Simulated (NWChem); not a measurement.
System: C₃H₇N; SMILES C=CCN

NWChem input:

```
start job
memory heap 200 mb stack 900 mb global 1100 mb
geometry units angstroms noautosym nocenter noautoz
  C      0.031130     1.848140    -0.244066
  C      0.278157     0.688602     0.366375
  C     -0.534121    -0.565001     0.186789
  N      0.342231    -1.688657    -0.174217
  H     -0.802658     1.963775    -0.934448
  H      0.644845     2.728889    -0.074402
  H      1.127624     0.593554     1.042562
  H     -1.010148    -0.825418     1.143321
  H     -1.352218    -0.370062    -0.529950
  H      0.727104    -1.531676    -1.104459
  H     -0.200811    -2.548834    -0.226298
end
basis spherical
  C library pcsseg-1
  N library pcsseg-1
  H library pcsseg-1
end
dft
  xc bhlyp
  iterations 150
end
property
  shielding
  efieldgrad
end
task dft property
```

All runs use the structure optimised with B3LYP/6-31G* (spherical d).

GIAO values for the isolated, static molecule; σ is the absolute isotropic shielding, δ = σ(reference) − σ with the isolated reference molecule computed at the same levels (13C: tetramethylsilane, 1H: tetramethylsilane).

Atoms are numbered as in the input.

Give the results of this calculation. (BHandHLYP/pcSseg-1, GIAO.) Quantities: δ C1 (ppm); δ C2 (ppm); δ C3 (ppm); δ H6 (ppm); δ H7 (ppm); δ H8 (ppm); δ H10 (ppm).

The δ C1 (ppm) comes out as 123.2 and the δ C2 (ppm) comes out as 152.6. The δ C3 (ppm) comes out as 50.7 and the δ H6 (ppm) is 5.16. The δ H7 (ppm) comes out as 6.27 and the δ H8 (ppm) comes out as 3.25. The δ H10 (ppm) comes out as 0.18.
